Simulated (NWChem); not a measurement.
```tsv
	SMILES	formula	geometry optimised at
A	[NH2][Pb][NH2]	PbN2H4, singlet	PBE0/def2-SVP
B	[SiH3][PbH]	PbSiH4, singlet	PBE0/def2-SVP
C	C=CCC	C4H8	PBE0/def2-SVP
D	Fc1cccc(F)c1	C6H4F2	PBE0/def2-SVP
```

Q: Rank by dipole moment, lowest first, as NWChem gives it at B3LYP/def2-TZVP; def2 core potentials past Kr. Flexible species stand in one conformer each, which need not be the lowest.

A: C (0.41 D), A (0.73 D), D (1.39 D), B (2.01 D)
